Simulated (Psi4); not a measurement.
# GaCl3 (gallium trichloride (monomer)) at BP86/def2-TZVPD (density fitting, sweep point 3)

Aim: the vertical electron affinity of GaCl3 (gallium trichloride (monomer)) at BP86/def2-TZVPD (density fitting, sweep point 3), from 2 runs. 

The calculation is run with Psi4 1.11.

4 further runs of the same task are left out: 4 set aside as unsound or not needed. Runs told in other sessions of the task aren't counted.

### Step 1. The structure to begin with

GaCl3 has 4 atoms, charge 0, and is taken as a singlet. As SMILES, `[Cl][Ga]([Cl])[Cl]`. The coordinates come from a PBE0-D4/def2-TZVP relaxation.

Bond lengths: Cl1–Ga2 2.112 Å, Ga2–Cl3 2.112 Å, Ga2–Cl4 2.112 Å. Angles: Cl1–Ga2–Cl3 120.0°, Cl1–Ga2–Cl4 120.0°, Cl3–Ga2–Cl4 120.0°.

### Step 2. A single-point energy at BP86/def2-TZVPD (density fitting, sweep point 3)

Input file cl3ga.dat:

```
memory 1.6 GB

molecule {
  0 1
  Cl     1.63782563     0.70184428     3.56685806
  Ga     0.02607822    -0.02853486    -0.00963760
  Cl    -0.17064227    -3.77000362    -1.38252363
  Cl    -1.38838178     2.98255474    -2.21305826
  units au
  symmetry c1
}

set {
  basis                def2-TZVPD
  puream               true
  scf_type             df
  dft_radial_points    99
  dft_spherical_points 590
  d_convergence        0.0001
  e_convergence        0.0001
}

energy_value, wavefunction = energy('bp86', return_wfn=True)
```

Run with:

```sh
$ psi4 cl3ga.dat cl3ga.out -n 1
```

cl3ga.out, shortened:

```text
[...]
  Running in c1 symmetry.
[...]
  Nuclear repulsion =  521.658164644787121
[...]
  Multiplicity = 1
[...]
  Nalpha       = 41
  Nbeta        = 41
[...]
    Number of basis functions: 192
[...]
   @DF-RKS iter   1: -3303.53205753599832   -3.98817e-01   1.87001e-02 DIIS/ADIIS
[...]
   @DF-RKS iter   9: -3306.05584256778184   -1.30315e-07   2.65830e-06 DIIS
[...]
    Orbital Energies [Eh]
    ---------------------
    Doubly Occupied:
       1A   -371.133204     2A   -100.735274     3A   -100.735252
       4A   -100.735240     5A    -45.428528     6A    -40.272553
       7A    -40.268579     8A    -40.268578     9A     -9.200677
      10A     -9.200652    11A     -9.200641    12A     -7.020929
      13A     -7.020908    14A     -7.020898    15A     -7.015139
      16A     -7.015118    17A     -7.015112    18A     -7.014002
      19A     -7.013982    20A     -7.013974    21A     -5.348907
      22A     -3.680688    23A     -3.672107    24A     -3.672107
      25A     -0.828028    26A     -0.824320    27A     -0.824318
      28A     -0.812051    29A     -0.812049    30A     -0.766808
      31A     -0.746659    32A     -0.746647    33A     -0.454879
      34A     -0.371961    35A     -0.371951    36A     -0.336626
[...]
  @DF-RKS Final Energy: -3306.05584256778184
   => Energetics <=
    Nuclear Repulsion Energy =            521.6581646447871208
    One-Electron Energy =               -5630.0785575319441705
    Two-Electron Energy =                1962.6469381689894362
    DFT Exchange-Correlation Energy =    -160.2823878496135706
    Empirical Dispersion Energy =           0.0000000000000000
    VV10 Nonlocal Energy =                  0.0000000000000000
    Total Energy =                      -3306.0558425677818377
[...]
 Multipole Moments:
 ------------------------------------------------------------------------------------
     Multipole            Electronic (a.u.)      Nuclear  (a.u.)        Total (a.u.)
 ------------------------------------------------------------------------------------
 L = 1.  Multiply by 2.5417464519 to convert [e a0] to [Debye]
 Dipole X            :         -0.0004004            0.0002860           -0.0001144
 Dipole Y            :         -0.0002097           -0.0000000           -0.0002097
 Dipole Z            :         -0.0001794            0.0000953           -0.0000841
 Magnitude           :                                                    0.0002532
[...]
```

Run time: 13 s. Hardware: 1 thread of AMD EPYC 9R45 (Zen 5), shared host; peak memory 1.3 GiB.

### Step 3. The doublet anion

Input file input.in:

```
memory 1600 mb

molecule mol {
  -1 2
  Cl     1.63782563     0.70184428     3.56685806
  Ga     0.02607822    -0.02853486    -0.00963760
  Cl    -0.17064227    -3.77000362    -1.38252363
  Cl    -1.38838178     2.98255474    -2.21305826
  units au
  symmetry c1
}

set {
  basis def2-TZVPD
  reference uks
  puream true
  scf_type df
  dft_radial_points 99
  dft_spherical_points 590
  d_convergence 0.0001
  e_convergence 0.0001
  maxiter 100
}

result, w = energy("bp86", return_wfn=True)
print_variables()
```

Run with:

```sh
$ psi4 input.in input.out -n 1
```

input.out, shortened:

```text
[...]
  Running in c1 symmetry.
[...]
  Nuclear repulsion =  521.658164644787121
[...]
  Multiplicity = 2
[...]
  Nalpha       = 42
  Nbeta        = 41
[...]
    Number of basis functions: 192
[...]
   @DF-UKS iter   1: -3303.33213248625589   -1.98892e-01   1.90921e-02 ADIIS/DIIS
[...]
   @DF-UKS iter   8: -3306.08278472706024   -1.34317e-05   1.54950e-05 DIIS
[...]
   @S^2 Observed:                7.514605934E-01
[...]
  @DF-UKS Final Energy: -3306.08278472706024
   => Energetics <=
    Nuclear Repulsion Energy =            521.6581646447871208
    One-Electron Energy =               -5646.0083152851657360
    Two-Electron Energy =                1978.7734348761925958
    DFT Exchange-Correlation Energy =    -160.5060689628733144
    Empirical Dispersion Energy =           0.0000000000000000
    VV10 Nonlocal Energy =                  0.0000000000000000
    Total Energy =                      -3306.0827847270602433
  UHF NO Occupations:
  HONO-2 :   40  A 1.9999033
  HONO-1 :   41  A 1.9995125
[...]
 Multipole Moments:
 ------------------------------------------------------------------------------------
     Multipole            Electronic (a.u.)      Nuclear  (a.u.)        Total (a.u.)
 ------------------------------------------------------------------------------------
 L = 1.  Multiply by 2.5417464519 to convert [e a0] to [Debye]
 Dipole X            :          0.0006171            0.0002860            0.0009031
 Dipole Y            :          0.0000720           -0.0000000            0.0000720
 Dipole Z            :         -0.0004761            0.0000953           -0.0003807
 Magnitude           :                                                    0.0009828
[...]
```

It took 17 s on 1 thread of AMD EPYC 9R45 (Zen 5), shared host; peak memory 1.3 GiB.

### Step 4. Outcome

At BP86/def2-TZVPD (density fitting, sweep point 3):

```
                                         quantity           value
                      singlet GaCl3: total energy  -3306.05584 Eh
                     singlet GaCl3: dipole moment          0.00 D
                       singlet GaCl3: HOMO energy        -8.17 eV
                       singlet GaCl3: LUMO energy        -3.13 eV
                     singlet GaCl3: HOMO–LUMO gap         5.04 eV
                      doublet anion: total energy  -3306.08278 Eh
doublet anion: HOMO energy (highest over α and β)         1.37 eV
 doublet anion: LUMO energy (lowest over α and β)         1.79 eV
                              doublet anion: ⟨S²⟩           0.751
vertical electron affinity (to the doublet anion)        0.733 eV
```

What this shows: At fixed nuclei the extra electron is bound by 0.73 eV (16.9 kcal/mol). The HOMO (doublet anion) lies at positive energy, 1.37 eV, from the functional's self-interaction, a short basis or an electron that isn't bound; only total energies against the neutral tell.
